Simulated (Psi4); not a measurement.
# AgF (SMILES [F][Ag]) at PBE/def2-QZVPD (core potential, sweep point 6)

What is the vertical electron affinity of AgF at PBE/def2-QZVPD (core potential, sweep point 6)? 

The results are computed with Psi4 1.11.

**1. The structure to begin with**

AgF has 2 atoms, charge 0, and is taken as a singlet. As SMILES, `[F][Ag]`. The shape is that of a PBE0-D4/def2-TZVP optimisation.

Bond lengths: F1–Ag2 1.986 Å.

**2. The energy at PBE/def2-QZVPD (core potential, sweep point 6)**

job.py

```python
import psi4

psi4.set_memory(1600000000)
psi4.set_num_threads(1)
psi4.core.set_output_file('agf.out', False)

molecule = psi4.geometry("""
0 1
F      0.860000    -0.334300     0.425600
Ag    -0.830500     0.274100    -0.421500
symmetry c1
""")

psi4.set_options(dict(puream=True, scf_type='pk', dft_radial_points=99, dft_spherical_points=590))

e_tot = psi4.energy('pbe/def2-QZVPD')
print('E =', round(e_tot, 9))
```

Started as:

```
python job.py
```

agf.out:

```text
[...]
    !!!  WARNING: ECP capability is in beta. Please check occupations closely.  !!!
[...]
  Running in c1 symmetry.
[...]
  Nuclear repulsion =   45.555955651914481
[...]
  Multiplicity = 1
[...]
  Nalpha       = 14
  Nbeta        = 14
[...]
    Number of basis functions: 138
[...]
   @RKS iter   1:  -246.62259325025408   -2.64414e-01   4.96906e-03 DIIS/ADIIS
[...]
   @RKS iter  10:  -246.79536673295573   -8.24579e-09   1.17108e-07 DIIS
[...]
    Orbital Energies [Eh]
    ---------------------
    Doubly Occupied:
       1A    -24.159816     2A     -3.597649     3A     -2.230198
       4A     -2.227233     5A     -2.227233     6A     -0.952644
       7A     -0.354559     8A     -0.320418     9A     -0.320418
      10A     -0.302221    11A     -0.302221    12A     -0.248179
      13A     -0.244762    14A     -0.244762
[...]
  @RKS Final Energy:  -246.79536673295573
   => Energetics <=
    Nuclear Repulsion Energy =             45.5559556519144806
    One-Electron Energy =                -491.9729410503883287
    Two-Electron Energy =                 224.1242980413969121
    DFT Exchange-Correlation Energy =     -24.5026793758787740
    Empirical Dispersion Energy =           0.0000000000000000
    VV10 Nonlocal Energy =                  0.0000000000000000
    Total Energy =                       -246.7953667329557277
[...]
 Multipole Moments:
 ------------------------------------------------------------------------------------
     Multipole            Electronic (a.u.)      Nuclear  (a.u.)        Total (a.u.)
 ------------------------------------------------------------------------------------
 L = 1.  Multiply by 2.5417464519 to convert [e a0] to [Debye]
 Dipole X            :         -0.0000068           -0.0000000           -0.0000068
 Dipole Y            :          0.0000006           -0.0000000            0.0000006
 Dipole Z            :        -19.9325128           17.9231738           -2.0093390
 Magnitude           :                                                    2.0093390
[...]
```

The script printed:

```text
E = -246.795366733
```

It took 17 s on 1 thread of Intel Xeon Platinum 8259CL at 2.50GHz (Skylake/Cascade Lake), shared host; peak memory 1 GiB.

**3. The doublet anion**

run.py

```python
import psi4

psi4.set_memory(1600000000)
psi4.set_num_threads(1)
psi4.core.set_output_file('run.log', False)

molecule = psi4.geometry("""
-1 2
F      0.860000    -0.334300     0.425600
Ag    -0.830500     0.274100    -0.421500
symmetry c1
""")

psi4.set_options({
    'basis': 'def2-QZVPD',
    'reference': 'uks',
    'puream': True,
    'scf_type': 'pk',
    'dft_radial_points': 99,
    'dft_spherical_points': 590,
    'maxiter': 150,
})

result = psi4.energy("PBE")
print('E =', round(result, 9))
```

Started as:

```
python run.py
```

run.log:

```text
[...]
    !!!  WARNING: ECP capability is in beta. Please check occupations closely.  !!!
[...]
  Running in c1 symmetry.
[...]
  Nuclear repulsion =   45.555955651914481
[...]
  Multiplicity = 2
[...]
  Nalpha       = 15
  Nbeta        = 14
[...]
    Number of basis functions: 138
[...]
   @UKS iter   1:  -246.64557373692742   -2.87394e-01   5.17409e-03 DIIS/ADIIS
[...]
   @UKS iter  10:  -246.84866551162779   -1.43293e-07   9.19685e-07 DIIS
[...]
   @S^2 Observed:                7.521454474E-01
[...]
    Orbital Energies [Eh]
    ---------------------
    Alpha Occupied:
       1A    -23.955804     2A     -3.356955     3A     -1.987936
       4A     -1.986403     5A     -1.986403     6A     -0.755290
       7A     -0.140924     8A     -0.097955     9A     -0.097955
      10A     -0.063314    11A     -0.063314    12A     -0.032826
      13A     -0.032826    14A     -0.027164    15A      0.042219
    Alpha Virtual:
      16A      0.110555    17A      0.110555    18A      0.122341
      19A      0.164764    20A      0.209416    21A      0.209416
      22A      0.216809    23A      0.229533    24A      0.229533
      25A      0.265436    26A      0.406299    27A      0.416480
[...]
  @UKS Final Energy:  -246.84866551162779
   => Energetics <=
    Nuclear Repulsion Energy =             45.5559556519144806
    One-Electron Energy =                -498.3590019597838250
    Two-Electron Energy =                 230.6211752886459010
    DFT Exchange-Correlation Energy =     -24.6667944924043461
    Empirical Dispersion Energy =           0.0000000000000000
    VV10 Nonlocal Energy =                  0.0000000000000000
    Total Energy =                       -246.8486655116277859
[...]
 Multipole Moments:
 ------------------------------------------------------------------------------------
     Multipole            Electronic (a.u.)      Nuclear  (a.u.)        Total (a.u.)
 ------------------------------------------------------------------------------------
 L = 1.  Multiply by 2.5417464519 to convert [e a0] to [Debye]
 Dipole X            :          0.0002574           -0.0000000            0.0002574
 Dipole Y            :         -0.0000097           -0.0000000           -0.0000097
 Dipole Z            :        -18.3221870           17.9231738           -0.3990131
 Magnitude           :                                                    0.3990132
[...]
```

The script printed:

```text
E = -246.848665512
```

It took 21 s on 1 thread of Intel Xeon Platinum 8259CL at 2.50GHz (Skylake/Cascade Lake), shared host; peak memory 1 GiB.

**4. Summary of results**

Level: PBE/def2-QZVPD (core potential, sweep point 6).

```
                                         quantity          value
                        singlet AgF: total energy  -246.79537 Eh
                       singlet AgF: dipole moment         5.11 D
                         singlet AgF: HOMO energy       -6.66 eV
                         singlet AgF: LUMO energy       -4.20 eV
                       singlet AgF: HOMO–LUMO gap        2.46 eV
                      doublet anion: total energy  -246.84867 Eh
doublet anion: HOMO energy (highest over α and β)        1.15 eV
 doublet anion: LUMO energy (lowest over α and β)        1.97 eV
                              doublet anion: ⟨S²⟩          0.752
vertical electron affinity (to the doublet anion)       1.450 eV
```

What this shows: At fixed nuclei the extra electron is bound by 1.45 eV (140 kJ/mol). The HOMO (doublet anion) lies at positive energy, 1.15 eV, as semi-local functionals often give for anions; only total energies tell whether the electron is bound.
